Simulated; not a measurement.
# interstitial N in Be: molecular dynamics

The plan is to see whether the interstitial stays in its void or moves on. The start is relaxed first. Runs: 300 steps of 1 fs under a Langevin thermostat at 600 K; 300 steps of 1 fs at constant energy, with velocities drawn for 840 K. The host cell (hcp) has 16 atoms; the extra atom is the last.

All numbers below are computed with an electronic-structure code (DFT PBE, plane waves, PAW, scalar-relativistic, no spin polarisation).

## Step 1: Starting point

The cell holds 17 atoms (Be16N): a = 4.580 Å, b = 3.966 Å, c = 7.177 Å, α = 90.00°, β = 90.00°, γ = 90.00°.

The coordinates stand in the first input below.

## Step 2: Relaxing the start

input.yaml reads:

```yaml
accuracy: low
crystal:
  lattice:
    - [-2.29, -3.966396, 0.0]
    - [3.435, -1.983198, 0.0]
    - [0.0, 0.0, 7.17686]
  atoms:
    - { symbol: Be, position: [0.75, 0.5, 0.0] }
    - { symbol: Be, position: [0.5, 0.3333333, 0.25] }
    - { symbol: Be, position: [0.75, 0.5, 0.5] }
    - { symbol: Be, position: [0.5, 0.3333333, 0.75] }
    - { symbol: Be, position: [0.5, 0.0, 0.0] }
    - { symbol: Be, position: [0.25, 0.8333333, 0.25] }
    - { symbol: Be, position: [0.5, 0.0, 0.5] }
    - { symbol: Be, position: [0.25, 0.8333333, 0.75] }
    - { symbol: Be, position: [0.25, 0.5, 0.0] }
    - { symbol: Be, position: [0.0, 0.3333333, 0.25] }
    - { symbol: Be, position: [0.25, 0.5, 0.5] }
    - { symbol: Be, position: [0.0, 0.3333333, 0.75] }
    - { symbol: Be, position: [0.0, 0.0, 0.0] }
    - { symbol: Be, position: [0.75, 0.8333333, 0.25] }
    - { symbol: Be, position: [0.0, 0.0, 0.5] }
    - { symbol: Be, position: [0.75, 0.8333333, 0.75] }
    - { symbol: "N", position: [0.2539952, 0.1707842, 0.6203158] }
basis:
  ecutwfc: 420.0
kpoints:
  mp_grid: { grid: [3, 3, 2] }
hamiltonian:
  xc: pbe
scf:
  occupations: { method: fermi_dirac, width: 0.05 }
  lower_state_search: "off"
relax:
  f_tol: 0.08
  max_steps: 25
  adjacent_minimum: "off"
```

Started as:

```console
$ dft run input.yaml --threads 1 --pin off --max-ram 3072MiB --backend cpu --events-out ev --progress --plain --runs-dir out
```

Standard output:

```text
Warning: RAYON_NUM_THREADS=1 ignored (pool sized by the plan → 1); use --threads N
Engine: dft, aarch64-unknown-linux-gnu
Pseudopotentials: kind: paw
Pseudopotential: Be, paw, valence charge 2, recommended cutoff 420 eV (normal), Be.paw
Pseudopotential: N, paw, valence charge 5, recommended cutoff 420 eV (normal), N.paw
Functional definition: PBE
  parameter kappa = 0.804
  parameter beta = 0.06672455060314922
  exchange = pbe_x(kappa = kappa, mu = beta*pi^2/3)
  correlation = pbe_c(beta = beta)
Crystal: 17 atoms, lattice volume = 130.376 Å³
Basis set: ecut = 420 eV, 2561 PW (Γ), exchange–correlation on 64×54×96 points (8 copies of the dense FFT grid, shifted against one another)
Bands: 36, of which v1, the nominal top of the filled ones, is band 19 counted from 1 (18 counted from 0)
Symmetry: 1 space group operations
Space group: P1 (ITA 1), of the structure as read, at distance tolerance 5.1e-5 Å
k-points: 10 of 18 (time reversal used)
Non-local potential: Be, projectors of the file, l = 0: 2, l = 1: 2, l = 2: 1
Non-local potential: N, projectors of the file, l = 0: 2, l = 1: 2, l = 2: 1
PAW form: soft (Blöchl's): semilocal exchange-correlation on the pseudo side does not see the compensation charge
PAW one-centre angular grid: Be, 110 points (default); XC on 64 Gauss nodes
PAW one-centre angular grid: N, 110 points (default); XC on 64 Gauss nodes
Initial density: superposition of atomic densities (neutral atoms: chi_scale 0, normalization atom), corrected by the library's trained network
Initial wavefunctions: pseudopotential atomic-orbital guess
Functional: x = pbe(κ = 0.804, μ = 0.2195149727645171), c = pbe(β = 0.06672455060314922)
SCF iter   1: F=—  HF=-1866.390083 eV  |F-HF|=—  |Δ(HF+E_count)|=         —  Δρ=4.47e-3  dr2=5.89e-2  ethr=1.77e-3  ⟨swp⟩=6.5  Hψ=2095  notcnv=0  defer=33
preconditioner: auto → Kerker (q_TF=auto, 2.212 Å⁻¹)  [metal: Δε(μ)=0.017 eV  Ē_g=10.505 eV  σ=0.050 eV  W_gap=0.08  n_scr=20 (ndim 8)  ℏωp=19.8 eV  f_vac=0.000  D(μ)=4.53/eV (n_scr^D=36)]
SCF iter   2: F=—  HF=-1866.383918 eV  |F-HF|=—  |Δ(HF+E_count)|=   6.17e-3  Δρ=2.62e-3  dr2=2.23e-2  ethr=1.59e-4  ⟨swp⟩=1.0  Hψ=440  notcnv=0  defer=55
SCF iter   3: F=—  HF=-1866.378341 eV  |F-HF|=—  |Δ(HF+E_count)|=   5.58e-3  Δρ=6.12e-4  dr2=4.10e-4  ethr=6.04e-5  ⟨swp⟩=2.5  Hψ=361  notcnv=0  defer=55
SCF iter   4: F=—  HF=-1866.378237 eV  |F-HF|=—  |Δ(HF+E_count)|=   1.04e-4  Δρ=1.44e-4  dr2=4.23e-5  ethr=1.11e-6  ⟨swp⟩=2.0  Hψ=434  notcnv=0  defer=55
iter 5 did not close the SCF: its close was put off for the readings that it lacked (scf_convergence_deferred on its scf_iter line)
SCF iter   5: F=-1866.378220 eV  HF=-1866.378221 eV  |F-HF|=5.32e-7  |Δ(HF+E_count)|=   1.62e-5  Δρ=2.37e-5  dr2=9.50e-7  ethr=1.14e-7  ⟨swp⟩=2.8  Hψ=459  notcnv=0  defer=61
SCF iter   6: F=-1866.378221 eV  HF=-1866.378221 eV  |F-HF|=1.59e-8  |Δ(HF+E_count)|=   2.80e-7  Δρ=4.05e-6  dr2=2.72e-8  ethr=2.57e-9  ⟨swp⟩=1.0  Hψ=859  notcnv=0
SCF 1 converged in 6 iterations: F = -1866.378221 eV  dr2 = 2.72e-8
relax step   1: F+E_penalty+E_count = -1866.37822074 eV  Δ(F+E_penalty+E_count) = +0.000e0 eV  max|allowed force component| = 1.196e0 eV/Å  Δτ_max = 0.0000 Å  (6 SCF iters, dr2 threshold 1.00e-4 eV, accepted)
Initial density: handed on by an earlier stage of this run
Initial wavefunctions: those handed on with the density
iter 1 solved again at ethr=1.18e-3 eV; its pass at ethr=3.10e-3 eV (dr2=4.36e-1 eV) is discarded
SCF iter   1: F=—  HF=-1866.916296 eV  |F-HF|=—  |Δ(HF+E_count)|=         —  Δρ=9.36e-3  dr2=4.38e-1  ethr=1.18e-3  ⟨swp⟩=1.0  Hψ=1624  notcnv=0  defer=36
preconditioner: auto → Resta (q_TF=auto, 2.212 Å⁻¹)  ε∞=4.6  [insulator: Δε(μ)=0.189 eV  Ē_g=10.458 eV  σ=0.050 eV  W_gap=0.74  n_scr=20 (ndim 8)  ℏωp=19.8 eV  f_vac=0.000  D(μ)=2.08/eV (n_scr^D=10)  ε∞_Penn≈4.6]
SCF iter   2: F=—  HF=-1866.834147 eV  |F-HF|=—  |Δ(HF+E_count)|=   8.21e-2  Δρ=3.56e-3  dr2=2.37e-2  ethr=1.18e-3  ⟨swp⟩=2.3  Hψ=409  notcnv=0  defer=36
preconditioner: auto → Kerker (q_TF=auto, 2.212 Å⁻¹)  [metal: Δε(μ)=0.093 eV  Ē_g=10.500 eV  σ=0.050 eV  W_gap=0.43  n_scr=20 (ndim 8)  ℏωp=19.8 eV  f_vac=0.000  D(μ)=3.66/eV (n_scr^D=24)]
SCF iter   3: F=—  HF=-1866.828012 eV  |F-HF|=—  |Δ(HF+E_count)|=   6.14e-3  Δρ=1.51e-3  dr2=5.14e-3  ethr=6.41e-5  ⟨swp⟩=2.0  Hψ=564  notcnv=0  defer=92
SCF iter   4: F=—  HF=-1866.826395 eV  |F-HF|=—  |Δ(HF+E_count)|=   1.62e-3  Δρ=4.38e-4  dr2=7.52e-4  ethr=1.39e-5  ⟨swp⟩=2.8  Hψ=429  notcnv=0  defer=92
SCF iter   5: F=—  HF=-1866.826206 eV  |F-HF|=—  |Δ(HF+E_count)|=   1.89e-4  Δρ=3.87e-5  dr2=1.53e-6  ethr=2.03e-6  ⟨swp⟩=2.5  Hψ=408  notcnv=0  defer=92
SCF iter   6: F=-1866.826206 eV  HF=-1866.826206 eV  |F-HF|=6.24e-8  |Δ(HF+E_count)|=   3.81e-7  Δρ=6.09e-6  dr2=8.56e-8  ethr=4.13e-9  ⟨swp⟩=2.9  Hψ=665  notcnv=0
SCF 2 converged in 6 iterations: F = -1866.826206 eV  dr2 = 8.56e-8
relax step   2: F+E_penalty+E_count = -1866.82620578 eV  Δ(F+E_penalty+E_count) = -4.480e-1 eV  max|allowed force component| = 6.968e-1 eV/Å  Δτ_max = 0.1074 Å  (6 SCF iters, dr2 threshold 8.94e-5 eV, accepted)
iter 1 solved again at ethr=7.01e-4 eV; its pass at ethr=3.10e-3 eV (dr2=2.60e-1 eV) is discarded
SCF iter   1: F=—  HF=-1867.009973 eV  |F-HF|=—  |Δ(HF+E_count)|=         —  Δρ=8.72e-3  dr2=2.56e-1  ethr=7.01e-4  ⟨swp⟩=1.0  Hψ=1475  notcnv=0  defer=85
preconditioner: auto → Resta (q_TF=auto, 2.212 Å⁻¹)  ε∞=4.6  [insulator: Δε(μ)=0.255 eV  Ē_g=10.423 eV  σ=0.050 eV  W_gap=0.85  n_scr=20 (ndim 8)  ℏωp=19.8 eV  f_vac=0.000  D(μ)=1.36/eV (n_scr^D=4)  ε∞_Penn≈4.6]
SCF iter   2: F=—  HF=-1866.956991 eV  |F-HF|=—  |Δ(HF+E_count)|=   5.30e-2  Δρ=3.24e-3  dr2=1.83e-2  ethr=6.91e-4  ⟨swp⟩=2.7  Hψ=518  notcnv=0  defer=85
SCF iter   3: F=—  HF=-1866.951000 eV  |F-HF|=—  |Δ(HF+E_count)|=   5.99e-3  Δρ=1.20e-3  dr2=3.38e-3  ethr=4.94e-5  ⟨swp⟩=2.2  Hψ=579  notcnv=0  defer=88
SCF iter   4: F=—  HF=-1866.949897 eV  |F-HF|=—  |Δ(HF+E_count)|=   1.10e-3  Δρ=2.07e-4  dr2=7.15e-5  ethr=9.12e-6  ⟨swp⟩=2.2  Hψ=393  notcnv=0  defer=88
SCF iter   5: F=-1866.949872 eV  HF=-1866.949874 eV  |F-HF|=1.84e-6  |Δ(HF+E_count)|=   2.27e-5  Δρ=3.91e-5  dr2=2.78e-6  ethr=8.20e-8  ⟨swp⟩=4.0  Hψ=860  notcnv=0
SCF 3 converged in 5 iterations: F = -1866.949872 eV  dr2 = 2.78e-6
relax step   3: F+E_penalty+E_count = -1866.94987209 eV  Δ(F+E_penalty+E_count) = -1.237e-1 eV  max|allowed force component| = 1.805e-1 eV/Å  Δτ_max = 0.0607 Å  (5 SCF iters, dr2 threshold 3.03e-5 eV, accepted)
SCF iter   1: F=—  HF=-1866.955443 eV  |F-HF|=—  |Δ(HF+E_count)|=         —  Δρ=1.46e-3  dr2=5.31e-3  ethr=7.29e-4  ⟨swp⟩=2.3  Hψ=775  notcnv=0  defer=88
preconditioner: auto → Resta (q_TF=auto, 2.212 Å⁻¹)  ε∞=4.6  [insulator: Δε(μ)=0.147 eV  Ē_g=10.460 eV  σ=0.050 eV  W_gap=0.63  n_scr=20 (ndim 8)  ℏωp=19.8 eV  f_vac=0.000  D(μ)=2.83/eV (n_scr^D=16)  ε∞_Penn≈4.6]
SCF iter   2: F=—  HF=-1866.954136 eV  |F-HF|=—  |Δ(HF+E_count)|=   1.31e-3  Δρ=7.12e-4  dr2=9.82e-4  ethr=1.44e-5  ⟨swp⟩=1.0  Hψ=440  notcnv=0  defer=88
SCF iter   3: F=—  HF=-1866.953836 eV  |F-HF|=—  |Δ(HF+E_count)|=   3.00e-4  Δρ=1.96e-4  dr2=1.38e-4  ethr=2.66e-6  ⟨swp⟩=2.9  Hψ=460  notcnv=0  defer=88
SCF iter   4: F=—  HF=-1866.953812 eV  |F-HF|=—  |Δ(HF+E_count)|=   2.38e-5  Δρ=5.28e-5  dr2=2.91e-6  ethr=3.74e-7  ⟨swp⟩=2.5  Hψ=455  notcnv=0  defer=88
SCF iter   5: F=—  HF=-1866.953280 eV  |F-HF|=—  |Δ(HF+E_count)|=   5.32e-4  Δρ=1.75e-5  dr2=4.90e-7  ethr=7.88e-9  ⟨swp⟩=2.0  Hψ=457  notcnv=0  defer=88
SCF iter   6: F=-1866.953280 eV  HF=-1866.953280 eV  |F-HF|=2.15e-8  |Δ(HF+E_count)|=   1.01e-7  Δρ=4.69e-6  dr2=3.41e-8  ethr=2.70e-10  ⟨swp⟩=4.0  Hψ=959  notcnv=0
SCF 4 converged in 6 iterations: F = -1866.953280 eV  dr2 = 3.41e-8
relax step   4: F+E_penalty+E_count = -1866.95327987 eV  Δ(F+E_penalty+E_count) = -3.408e-3 eV  max|allowed force component| = 5.359e-2 eV/Å  Δτ_max = 0.0235 Å  (6 SCF iters, accepted)
SCF converged after 6 iterations
Free energy (F): -1866.953280 eV
Harris-Foulkes:  -1866.953280 eV  (|F-HF|=2.15e-8)
Internal energy: -1866.930620 eV  (E = F + TS)
E sigma→0 (E₀):  -1866.941950 eV
Entropy (-TS):   -0.022660 eV (-1.333 meV/atom)
Fermi energy:    8.550770 eV
--- Per-component energies (eV) ---
  E_band       = 97.641863
  E_kinetic    = 478.958736
  E_local      = -317.402624  (includes V_loc(G=0)·N_el)
  E_nonlocal   = 119.476529
  E_hartree    = 136.622058
  E_xc         = -379.644237
  E_vxc        = -413.362192  (∫ρ·V_xc dr)
  E_paw        = -1081.702023  (= ΣΔE_a)
  E_vpaw       = -43.270226  (= ΣTr[D̂ρ^β])
  E_aug_tail   = 0.000089  (compensation charges beyond the density's cutoff)
  E_ewald      = -823.239149
  E_smearing   = -0.022660  (= −TS)
  E_closure    = -0.000000  (closes the sum)
  Σ components = -1866.953280   (vs F -1866.953280, Δ=0.00e0)
--- Forces (eV/Å), atoms counted from 1 ---
  atom   1  Be    -0.00710110    -0.00307916    -0.00416263
  atom   2  Be    -0.01400967    -0.00256786    -0.00570391
  atom   3  Be     0.04158463    -0.02225006    -0.01161249
  atom   4  Be    -0.01045879     0.04874184     0.00198193
  atom   5  Be     0.01709972    -0.01619990     0.00432884
  atom   6  Be    -0.00278445    -0.00287042    -0.00889912
  atom   7  Be     0.03012207    -0.00401721     0.00248379
  atom   8  Be    -0.01382308     0.01280160     0.01297228
  atom   9  Be    -0.00671957    -0.00076443     0.00553112
  atom  10  Be    -0.00559502     0.00404937    -0.00410181
  atom  11  Be     0.02234004    -0.00784936    -0.01542479
  atom  12  Be    -0.03429362    -0.01040528     0.00012719
  atom  13  Be     0.01503696    -0.01186210     0.00369840
  atom  14  Be    -0.00085938    -0.00648482     0.01436233
  atom  15  Be     0.01623440    -0.00897638     0.00462305
  atom  16  Be    -0.05359107     0.03357949     0.00718431
  atom  17  N      0.00681894    -0.00186510    -0.00734450
  max |Σ_I F_I| component: 4.40e-5 eV/Å
--- Relaxed structure (4 steps of the walk, 4 accepted, 0 SCFs on fresh bases) ---
  F+E_penalty+E_count = -1866.95327987 eV   max|allowed force component| = 5.359e-2 eV/Å
  atoms:
    - { symbol: Be, position: [0.7497790341293618, 0.4985361819758404, 0.005717233442073307] }
    - { symbol: Be, position: [0.5035251003917569, 0.3358040804214825, 0.24292256026401185] }
    - { symbol: Be, position: [0.7507357646517828, 0.5340081612362354, 0.4917101586604499] }
    - { symbol: Be, position: [0.5087786122518392, 0.34105154024222234, 0.7565911318278666] }
    - { symbol: Be, position: [0.5035602445138644, -0.002581398652897471, 0.006529912932310214] }
    - { symbol: Be, position: [0.24981602505681172, 0.8367157983534443, 0.24171415933638657] }
    - { symbol: Be, position: [0.5079824577314351, -0.007026226061649432, 0.49275490548442874] }
    - { symbol: Be, position: [0.2503442981888538, 0.8416064225417105, 0.762200924503207] }
    - { symbol: Be, position: [0.2498076838017112, 0.49702224949525653, 0.007834203277245025] }
    - { symbol: Be, position: [-0.0037752267103773607, 0.3356974667836001, 0.24293153468869735] }
    - { symbol: Be, position: [0.2503485919345281, 0.49225260260221054, 0.48721957885061556] }
    - { symbol: Be, position: [-0.007700956917253865, 0.34002741452477153, 0.7566659442019673] }
    - { symbol: Be, position: [-0.0037996189415901074, -0.002471250903582261, 0.00650758555389962] }
    - { symbol: Be, position: [0.7497893673036758, 0.8350077815748611, 0.24359456282210054] }
    - { symbol: Be, position: [-0.0068687556954576375, -0.006003202641690892, 0.4926691960977426] }
    - { symbol: Be, position: [0.7507506634292386, 0.8005802843342535, 0.7578029014108622] }
    - { symbol: N, position: [0.25092191487981924, 0.16722269417393223, 0.6249493066461362] }
```

Run time: 14 s. Hardware: 1 thread of Arm Neoverse V1, shared host; peak memory 0.32 GiB.

The steps of the relaxation:

```
step  energy from step 1 (eV/cell)  largest force component (eV/Å)
   1                        0.0000                          1.1957
   2                       -0.4480                          0.6968
   3                       -0.5717                          0.1805
   4                       -0.5751                          0.0536
```

Step 1 is the start.

Largest move: Be3, 0.15 Å.

## Step 3: Run 1

300 steps of 1 fs under a Langevin thermostat at 600 K, from the relaxed start.

input.yaml reads:

```yaml
accuracy: low
crystal:
  lattice:
    - [-2.29, -3.966396, 0.0]
    - [3.435, -1.983198, 0.0]
    - [0.0, 0.0, 7.17686]
  atoms:
    - { symbol: Be, position: [0.74977903, 0.49853618, 0.00571723] }
    - { symbol: Be, position: [0.5035251, 0.33580408, 0.24292256] }
    - { symbol: Be, position: [0.75073576, 0.53400816, 0.49171016] }
    - { symbol: Be, position: [0.50877861, 0.34105154, 0.75659113] }
    - { symbol: Be, position: [0.50356024, -0.0025814, 0.00652991] }
    - { symbol: Be, position: [0.24981603, 0.8367158, 0.24171416] }
    - { symbol: Be, position: [0.50798246, -0.00702623, 0.49275491] }
    - { symbol: Be, position: [0.2503443, 0.84160642, 0.76220092] }
    - { symbol: Be, position: [0.24980768, 0.49702225, 0.0078342] }
    - { symbol: Be, position: [-0.00377523, 0.33569747, 0.24293153] }
    - { symbol: Be, position: [0.25034859, 0.4922526, 0.48721958] }
    - { symbol: Be, position: [-0.00770096, 0.34002741, 0.75666594] }
    - { symbol: Be, position: [-0.00379962, -0.00247125, 0.00650759] }
    - { symbol: Be, position: [0.74978937, 0.83500778, 0.24359456] }
    - { symbol: Be, position: [-0.00686876, -0.0060032, 0.4926692] }
    - { symbol: Be, position: [0.75075066, 0.80058028, 0.7578029] }
    - { symbol: "N", position: [0.25092191, 0.16722269, 0.62494931] }
basis:
  ecutwfc: 420.0
kpoints:
  mp_grid: { grid: [3, 3, 2] }
hamiltonian:
  xc: pbe
scf:
  occupations: { method: fermi_dirac, width: 0.05 }
  lower_state_search: "off"
md:
  timestep: 1
  n_steps: 300
  ensemble: nvt_langevin
  temperature: 600.0
  initial_velocities: maxwell_boltzmann
  seed: 98917
  friction: 0.05
```

Started as:

```console
$ dft run input.yaml --threads 1 --pin off --max-ram 3072MiB --backend cpu --events-out ev --progress --plain --runs-dir out
```

Standard output, cut to the lines that bear on the results:

```text
Warning: md: disabling space-group detection — thermal motion breaks the input geometry's symmetry, so no spatial operation reduces the k-mesh or symmetrises the density; time reversal is kept, so that k and −k are solved as one point where they differ and the mesh holds both, and exact [...]
Warning: RAYON_NUM_THREADS=1 ignored (pool sized by the plan → 1); use --threads N
[...]
Pseudopotentials: kind: paw
Pseudopotential: Be, paw, valence charge 2, recommended cutoff 420 eV (normal), Be.paw
Pseudopotential: N, paw, valence charge 5, recommended cutoff 420 eV (normal), N.paw
[...]
md step     8: t =     8.00 fs  T =   478.5 K  F+E_penalty+E_count = -1866.47196095 eV  E_kin = 1.051464 eV  (5 SCF iters)
[...]
md step    16: t =    16.00 fs  T =   525.4 K  F+E_penalty+E_count = -1865.95331333 eV  E_kin = 1.154455 eV  (5 SCF iters)
[...]
md step    24: t =    24.00 fs  T =   600.8 K  F+E_penalty+E_count = -1866.08131490 eV  E_kin = 1.320108 eV  (5 SCF iters)
[...]
md step    31: t =    31.00 fs  T =   586.7 K  F+E_penalty+E_count = -1865.71743636 eV  E_kin = 1.289320 eV  (5 SCF iters)
md step    32: t =    32.00 fs  T =   561.7 K  F+E_penalty+E_count = -1865.63662886 eV  E_kin = 1.234315 eV  (5 SCF iters)
```

## Step 4: The log goes on: dynamics from the start

The log, continued, cut to the lines that bear on the results:

```text
md step    33: t =    33.00 fs  T =   530.5 K  F+E_penalty+E_count = -1865.56664479 eV  E_kin = 1.165678 eV  (5 SCF iters)
[...]
md step    50: t =    50.00 fs  T =   824.2 K  F+E_penalty+E_count = -1865.86999513 eV  E_kin = 1.811143 eV  (7 SCF iters)
[...]
md step    67: t =    67.00 fs  T =   560.4 K  F+E_penalty+E_count = -1865.39211930 eV  E_kin = 1.231522 eV  (5 SCF iters)
[...]
  atom   4  Be    -0.07739656     0.51169395     0.70876817
  atom   5  Be    -0.66227023     0.10470898    -0.28260046
  atom   6  Be    -0.26406993     0.31816507     0.49090772
  atom   7  Be    -0.91975924    -0.55146552    -0.85274728
  atom   8  Be     0.26842123    -0.16175052     0.37377489
[...]
--- Band table (eV; the first three rows and the last of 10) ---
[...]
--- MD trajectory: 300 steps, t = 0.0 → 300.0 fs ---
  final state: T = 640.4 K   F+E_penalty+E_count = -1865.91556597 eV   E_kin = 1.407163 eV
```

Wall time 15 min (1 thread of Arm Neoverse V1, shared host); peak memory 0.37 GiB.

## Step 5: What the atoms did

One step in 22; energies are changes from step 0; msd is the mean square displacement from the start, the centre of mass held:

```csv
time (fs),T (K),potential energy change (meV/atom),msd N (Å²),msd Be (Å²)
0.0,565,0.0,0.000,0.000
22.0,560,51.7,0.016,0.016
44.0,597,63.9,0.004,0.019
66.0,629,90.7,0.041,0.027
88.0,604,109.0,0.037,0.030
110.0,546,107.9,0.040,0.036
132.0,737,73.4,0.049,0.023
154.0,664,102.7,0.028,0.029
176.0,734,58.5,0.045,0.015
198.0,500,73.1,0.007,0.026
220.0,555,67.2,0.017,0.019
242.0,599,83.3,0.010,0.026
264.0,705,73.1,0.038,0.021
286.0,527,71.2,0.020,0.022
300.0,640,61.0,0.034,0.023
```

time (fs), T (K) and a bar:
```
      0.0        565 #############
     13.0        315 
     26.0        581 ##############
     39.0        527 ###########
     52.0        735 ######################
     65.0        662 ###################
     78.0        878 ##############################
     91.0        624 #################
    104.0        701 #####################
    117.0        596 ###############
    130.0        735 ######################
    143.0        810 ##########################
    157.0        557 #############
    170.0        772 ########################
    183.0        621 ################
    196.0        458 ########
    209.0        567 #############
    222.0        596 ###############
    235.0        555 #############
    248.0        465 ########
    261.0        598 ###############
    274.0        696 ####################
    287.0        493 #########
    300.0        640 #################
```

(Continued in part 2 of 2.)
